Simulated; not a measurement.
# 4 H2O + 1 SH2 in a periodic box: molecular dynamics, part 3 of 3

Purpose: to see how the packed molecules move, order and perhaps react. The start is relaxed first. Runs: 300 steps of 0.5 fs under a Langevin thermostat at 1000 K; 400 steps of 0.75 fs at constant energy, with velocities drawn for 1000 K. The molecules were packed at random to 0.753 g/cm³.

DFT PBE, plane waves, PAW, scalar-relativistic, no spin polarisation. The steps go on from the part before.

## Step 11: Positions and forces

Extended XYZ, with forces in eV/Å:

```xyz
15
Lattice="6.162 0.000 0.000 0.000 6.162 0.000 0.000 0.000 6.162" Properties=species:S:1:pos:R:3:forces:R:3 pbc="T T T" time_fs=42.8 T=687 dE=0.5693
O     3.020    4.290    0.749   -4.169    1.375   -0.147
H     2.067    3.854    0.642    2.555    0.253   -0.015
H     2.559    5.221    0.754    1.528   -1.572   -0.233
O     0.415    0.600    0.069   -1.370    1.740   -2.191
H     0.177    1.441   -0.497    1.589   -0.806    1.676
H    -0.299    0.139   -0.409    0.080   -1.139    0.644
O     0.255    3.288    6.029   -2.363    2.055   -0.890
H    -0.430    3.875    5.492    1.887   -1.580    1.165
H    -0.129    3.389    6.933    0.210   -0.233   -0.377
O     0.303    1.756    2.634   -0.065    0.357    0.077
H     0.357    1.511    1.669   -0.680   -0.104    0.748
H    -0.551    2.183    2.866    0.484   -0.275   -0.752
S     3.732   -0.317    3.635   -0.051    0.051    0.616
H     3.556   -0.504    2.324    0.123   -0.180   -0.164
H     4.851    0.406    3.432    0.243    0.057   -0.155
15
Lattice="6.162 0.000 0.000 0.000 6.162 0.000 0.000 0.000 6.162" Properties=species:S:1:pos:R:3:forces:R:3 pbc="T T T" time_fs=85.5 T=710 dE=0.5318
O     2.800    4.368    0.909    0.540   -0.170    2.017
H     2.184    3.873    0.410   -2.078   -1.655   -0.420
H     3.097    4.864    0.184    1.590    1.931   -1.563
O     0.026    0.385   -0.188    1.007    1.250   -0.480
H     0.971    0.619   -0.281    0.662   -1.127    0.650
H    -0.182    1.204   -0.671   -1.525   -0.043   -0.022
O     0.189    3.589    6.194   -0.530    2.803   -0.544
H    -0.123    4.495    6.551    0.651   -1.637   -1.271
H     0.032    3.081    6.967   -0.078   -1.422    1.760
O     0.469    1.784    2.321    1.467   -0.355   -3.419
H     0.050    1.156    1.666    0.391    0.403    0.657
H    -0.043    1.768    3.075   -1.988   -0.057    2.638
S     3.908   -0.320    3.701    1.612   -1.357   -0.577
H     3.463   -1.615    3.829   -0.025    0.581   -0.141
H     5.187   -0.864    3.263   -1.696    0.856    0.716
15
Lattice="6.162 0.000 0.000 0.000 6.162 0.000 0.000 0.000 6.162" Properties=species:S:1:pos:R:3:forces:R:3 pbc="T T T" time_fs=128.2 T=833 dE=0.2929
O     2.651    4.554    0.906   -1.703   -2.264    0.040
H     1.750    4.034    0.746    1.429    1.938   -0.185
H     3.061    3.807    1.392    0.399    0.722    0.057
O    -0.072    0.217   -0.282   -0.640    1.865   -0.717
H     0.743    0.092   -0.739    2.252   -1.402    0.167
H    -0.303    0.888   -0.977   -1.386   -0.147    0.940
O     0.161    3.693    6.425   -0.726   -1.120    0.681
H    -0.634    4.211    6.261    0.016    0.581   -0.111
H    -0.092    3.148    7.236    0.536    0.428   -0.677
O     0.529    1.885    2.014   -0.138   -0.097    0.978
H     0.350    1.369    1.214    0.068   -0.746   -0.707
H     0.114    1.333    2.704    0.018    0.228   -0.109
S     4.090   -0.391    3.734   -0.826    0.851   -0.931
H     2.890   -0.210    4.358    0.417   -0.013   -0.183
H     4.370   -1.394    4.521    0.283   -0.824    0.758
15
Lattice="6.162 0.000 0.000 0.000 6.162 0.000 0.000 0.000 6.162" Properties=species:S:1:pos:R:3:forces:R:3 pbc="T T T" time_fs=171.8 T=616 dE=0.7060
O     2.597    4.670    0.970    1.189    2.675    0.017
H     1.944    3.991    0.803   -1.144    0.396   -0.370
H     2.293    5.646    0.839    0.147   -2.845    0.524
O     0.189    0.347   -0.244    0.188   -1.126   -1.266
H     0.913   -0.300   -0.341    0.789    0.446    0.720
H    -0.394   -0.305   -0.697   -1.401    0.664   -0.046
O    -0.074    3.828    6.442    1.535   -3.404   -1.838
H    -0.366    4.217    7.212   -1.509    2.166    2.820
H     0.161    2.932    6.882   -0.171    1.032   -0.843
O     0.547    1.598    1.903   -2.684   -0.161    0.356
H    -0.015    1.130    1.112    1.494    0.495    1.977
H    -0.079    1.736    2.715    1.478   -0.364   -2.072
S     4.113   -0.510    3.740    0.803   -0.655   -0.253
H     4.304    0.789    3.561    0.071    0.623   -0.125
H     2.953   -0.270    4.315   -0.786    0.059    0.399
15
Lattice="6.162 0.000 0.000 0.000 6.162 0.000 0.000 0.000 6.162" Properties=species:S:1:pos:R:3:forces:R:3 pbc="T T T" time_fs=214.5 T=852 dE=0.2685
O     2.579    4.989    0.963    1.046    1.040   -1.182
H     1.648    4.741    0.967    0.225   -0.698    0.713
H     3.231    4.627    1.581   -1.299   -0.450    0.306
O     0.380    0.320   -0.565   -3.276   -1.281   -1.287
H     0.014   -0.629   -0.653    1.638    0.814    0.810
H    -0.530    0.600   -0.979    1.919    0.489    0.762
O    -0.306    3.832    6.590   -0.834   -0.648    0.485
H    -1.192    3.492    6.308    0.725    0.337    0.244
H    -0.054    3.219    7.333    0.026   -0.089   -0.558
O     0.671    1.456    2.048   -1.746   -1.529    0.694
H     0.615    0.874    1.210   -0.001    0.812    0.956
H     0.037    0.990    2.735    1.699    1.162   -1.818
S     4.071   -0.526    3.819   -0.311    0.946   -1.323
H     4.859   -0.844    2.691   -0.698    0.561    0.808
H     3.356    0.584    3.241    0.888   -1.466    0.391
15
Lattice="6.162 0.000 0.000 0.000 6.162 0.000 0.000 0.000 6.162" Properties=species:S:1:pos:R:3:forces:R:3 pbc="T T T" time_fs=257.2 T=839 dE=0.2948
O     2.582    5.075    0.949   -2.999    1.696    2.987
H     2.458    6.033    0.788    0.512   -1.025   -0.791
H     3.181    4.635    0.425    2.516   -0.936   -2.254
O     0.522    0.276   -0.735    0.992    0.373   -2.259
H    -0.061   -0.383   -0.408   -1.228   -1.137    1.353
H     0.572   -0.093   -1.671    0.317    0.985    1.232
O    -0.693    3.617    6.900    0.986    0.099   -2.943
H    -0.149    3.437    6.017   -1.475    0.238    2.727
H    -0.339    2.985    7.548    0.357   -0.256    0.047
O     0.857    1.570    2.073    0.962    1.351   -1.312
H     1.102    1.403    1.132   -0.143    0.439    0.314
H     0.508    0.726    2.276   -0.990   -1.800    0.816
S     4.023   -0.482    3.815   -0.023    0.124   -0.278
H     3.454   -1.645    3.431    0.051    0.006   -0.038
H     3.684    0.074    2.615    0.166   -0.157    0.399
15
Lattice="6.162 0.000 0.000 0.000 6.162 0.000 0.000 0.000 6.162" Properties=species:S:1:pos:R:3:forces:R:3 pbc="T T T" time_fs=300.0 T=982 dE=0.0235
O     2.605    5.066    0.674    0.002   -1.560    0.296
H     3.096    5.923    0.607    0.440   -1.518    0.207
H     3.144    4.177    0.777   -0.450    3.059   -0.349
O     0.770    0.259   -0.759   -1.661   -0.214   -0.007
H    -0.103   -0.182   -0.598    0.323    0.661   -0.614
H     1.298   -0.267   -0.144    1.042   -0.511    0.254
O    -1.070    3.450    7.070   -0.118   -0.117    0.534
H    -0.147    3.715    6.868   -0.410   -0.343    0.404
H    -1.074    3.173    8.021    0.412    0.393   -0.956
O     1.061    1.685    1.905   -0.130   -0.008   -0.154
H     0.413    1.205    1.351    0.341    0.189   -0.165
H     0.937    1.298    2.778   -0.017   -0.122    0.521
S     3.996   -0.460    3.805    1.264   -0.273    0.342
H     3.199   -1.450    4.207   -0.097   -0.470    0.260
H     2.933    0.119    3.323   -0.939    0.833   -0.573
```

On run 2: The temperature starts at 1000 K and averages 799 K in the second half, where it ranges from 590 to 1136 K. The total energy strays from its start by at most 1.17 meV/atom, 1.2 % of the mean kinetic energy, which is good for a step of 0.75 fs. Over the second half H atoms stand 1.8 Å (root mean square) from where they began, and the farthest move is 2.8 Å.

## Step 12: Results

This closing draws on all 3 parts.

| quantity | value |
| --- | --- |
| relaxation of the start | 13 moves, 1.915 eV lower |
| run 1: length | 300 steps of 0.5 fs |
| run 1: temperature, first and last step | 933 and 710 K |
| run 1: temperature, second half | mean 768 K, from 543 to 1033 K |
| run 1: potential energy, second half | +95 meV/atom from this run's first step |
| run 1: mean square displacement, second half | H 2.1, O 0.353, S 0.023 Å² |
| run 2: length | 400 steps of 0.75 fs |
| run 2: temperature, first and last step | 1000 and 982 K |
| run 2: temperature, second half | mean 799 K, from 590 to 1136 K |
| run 2: potential energy, second half | +24 meV/atom from this run's first step |
| run 2: largest change of the total energy | 1.17 meV/atom |
| run 2: mean square displacement, second half | H 3.1, O 1.4, S 0.295 Å² |

**Reading.** Mean temperatures of the second halves: 768 K, 799 K. In the last run: over the second half H atoms stand 1.8 Å (root mean square) from where they began, and the farthest move is 2.8 Å. A run of 300 fs with 15 atoms shows the motion but fixes no equilibrium value. The nuclei move classically, without zero-point motion, which matters most for hydrogen.

Wall time of the runs with 15 atoms in the input: PBE relaxation, 16 s; PBE dynamics run (2 runs), 4.1 to 5.4 min each. They ran on one thread of Arm Neoverse V2. Launch command: `dft run input.yaml --threads 1 --pin off --max-ram 3072MiB --backend cpu --events-out ev --progress --plain --runs-dir out`. The times give a sense of scale, and aren't a controlled comparison. The hosts were shared with other jobs. The program was a development build.
